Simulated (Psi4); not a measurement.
**PBE0/def2-TZVP (ints tolerance 1e-06, sweep point 3) run of TiO2 (titanium dioxide)**

What is the vertical ionisation energy of TiO2 (titanium dioxide) at PBE0/def2-TZVP (ints tolerance 1e-06, sweep point 3)? 

The results are computed with Psi4 1.11.

4 further runs of the same task are left out: 4 set aside as unsound or not needed.

## 1. The structure to begin with

The species is TiO2 (3 atoms), meant as a singlet with charge 0. SMILES: `[O]=[Ti]=[O]`. The shape is that of a PBE0-D4/def2-TZVP optimisation.

Bond lengths: O1–Ti2 1.628 Å, Ti2–O3 1.628 Å. Angles: O1–Ti2–O3 111.8°.

## 2. The energy at PBE0/def2-TZVP (ints tolerance 1e-06, sweep point 3)

Input file o2ti.dat:

```
memory 1.6 GB

molecule {
  0 1
  O      0.921000     0.928800     0.444600
  Ti     0.135000    -0.492000     0.331600
  O     -1.056100    -0.436800    -0.776200
  symmetry c1
}

set {
  basis                def2-TZVP
  puream               true
  scf_type             direct
  dft_radial_points    99
  dft_spherical_points 590
  ints_tolerance       1e-06
  maxiter              60
}

E, wfn = energy('pbe0', return_wfn=True)
```

Run with:

```sh
$ psi4 o2ti.dat o2ti.out -n 1
```

o2ti.out:

```text
[...]
  Running in c1 symmetry.
[...]
  Nuclear repulsion =  127.009919010096411
[...]
  Multiplicity = 1
[...]
  Nalpha       = 19
  Nbeta        = 19
[...]
    Number of basis functions: 107
[...]
   @DF-RKS iter   1:  -998.93611142354769   -1.94860e-01   1.28158e-02 ADIIS/DIIS
[...]
   @RKS iter  12:  -999.65173382090245   -7.23571e-09   2.15334e-07 DIIS
[...]
    Orbital Energies [Eh]
    ---------------------
    Doubly Occupied:
       1A   -179.118242     2A    -19.987804     3A    -19.161625
       4A    -19.161608     5A    -16.670933     6A    -16.670434
       7A    -16.666301     8A     -2.414313     9A     -1.530114
      10A     -1.525675    11A     -1.515727    12A     -0.874584
      13A     -0.858753    14A     -0.353540    15A     -0.340152
      16A     -0.329837    17A     -0.312401    18A     -0.301084
      19A     -0.266009
[...]
  @RKS Final Energy:  -999.65173382090245
   => Energetics <=
    Nuclear Repulsion Energy =            127.0099190100964108
    One-Electron Energy =               -1625.6945648671819526
    Two-Electron Energy =                 543.6151653416143290
    DFT Exchange-Correlation Energy =     -44.5822533054312586
    Empirical Dispersion Energy =           0.0000000000000000
    VV10 Nonlocal Energy =                  0.0000000000000000
    Total Energy =                       -999.6517338209024501
[...]
 Multipole Moments:
 ------------------------------------------------------------------------------------
     Multipole            Electronic (a.u.)      Nuclear  (a.u.)        Total (a.u.)
 ------------------------------------------------------------------------------------
 L = 1.  Multiply by 2.5417464519 to convert [e a0] to [Debye]
 Dipole X            :          2.1506921           -0.7262448            1.4244472
 Dipole Y            :         -3.4326193            1.1590460           -2.2735733
 Dipole Z            :         -0.0000000            0.0000000           -0.0000000
 Magnitude           :                                                    2.6829434
[...]
```

It took 7.2 s on 1 thread of Intel Xeon 6975P-C (Granite Rapids), shared host; peak memory 0.69 GiB.

## 3. The doublet cation

Input file input.dat:

```
memory 1600 mb

molecule mol {
  1 2
  O      0.921000     0.928800     0.444600
  Ti     0.135000    -0.492000     0.331600
  O     -1.056100    -0.436800    -0.776200
  symmetry c1
}

set globals {
  basis                def2-TZVP
  reference            uks
  puream               true
  scf_type             direct
  dft_radial_points    99
  dft_spherical_points 590
  ints_tolerance       1e-06
  maxiter              150
}

result, w = energy('pbe0', return_wfn=True)
```

Run with:

```sh
$ psi4 input.dat output.dat -n 1
```

output.dat:

```text
[...]
  Running in c1 symmetry.
[...]
  Nuclear repulsion =  127.009919010096411
[...]
  Multiplicity = 2
[...]
  Nalpha       = 19
  Nbeta        = 18
[...]
    Number of basis functions: 107
[...]
   @DF-UKS iter   1:  -998.89649833912267   -1.55247e-01   9.20381e-03 DIIS/ADIIS
[...]
   @UKS iter  15:  -999.29714062608127   -6.84076e-09   5.37691e-07 DIIS
[...]
   @S^2 Observed:                8.217312865E-01
[...]
    Orbital Energies [Eh]
    ---------------------
    Alpha Occupied:
       1A   -179.428553     2A    -20.297803     3A    -19.516894
       4A    -19.516865     5A    -16.981616     6A    -16.980291
       7A    -16.976472     8A     -2.715154     9A     -1.834599
      10A     -1.822236    11A     -1.813973    12A     -1.222876
      13A     -1.206149    14A     -0.708281    15A     -0.658683
      16A     -0.648027    17A     -0.639995    18A     -0.631332
      19A     -0.623041
    Alpha Virtual:
      20A     -0.345020    21A     -0.337274    22A     -0.316580
      23A     -0.293212    24A     -0.243024    25A     -0.204348
[...]
  @UKS Final Energy:  -999.29714062608127
   => Energetics <=
    Nuclear Repulsion Energy =            127.0099190100964108
    One-Electron Energy =               -1613.7391081898749690
    Two-Electron Energy =                 531.7472988699436200
    DFT Exchange-Correlation Energy =     -44.3152503162463347
    Empirical Dispersion Energy =           0.0000000000000000
    VV10 Nonlocal Energy =                  0.0000000000000000
    Total Energy =                       -999.2971406260812728
[...]
 Multipole Moments:
 ------------------------------------------------------------------------------------
     Multipole            Electronic (a.u.)      Nuclear  (a.u.)        Total (a.u.)
 ------------------------------------------------------------------------------------
 L = 1.  Multiply by 2.5417464519 to convert [e a0] to [Debye]
 Dipole X            :          1.8187029           -0.7262448            1.0924581
 Dipole Y            :         -2.9021500            1.1590460           -1.7431041
 Dipole Z            :         -0.0000000            0.0000000           -0.0000000
 Magnitude           :                                                    2.0571525
[...]
```

It took 12 s on 1 thread of Intel Xeon 6975P-C (Granite Rapids), shared host; peak memory 0.69 GiB.

## 4. Outcome

Level: PBE0/def2-TZVP (ints tolerance 1e-06, sweep point 3).

```
                                          quantity          value
                        singlet TiO2: total energy  -999.65173 Eh
                       singlet TiO2: dipole moment         6.82 D
                         singlet TiO2: HOMO energy       -7.24 eV
                         singlet TiO2: LUMO energy       -2.74 eV
                       singlet TiO2: HOMO–LUMO gap        4.49 eV
                      doublet cation: total energy  -999.29714 Eh
doublet cation: HOMO energy (highest over α and β)      -16.35 eV
 doublet cation: LUMO energy (lowest over α and β)      -12.07 eV
                              doublet cation: ⟨S²⟩          0.822
vertical ionisation energy (to the doublet cation)       9.649 eV
```

In words: Removing an electron at fixed nuclei costs 9.65 eV (931 kJ/mol). The negative HOMO energy of the first species, 7.24 eV, lies 2.41 eV below that difference.
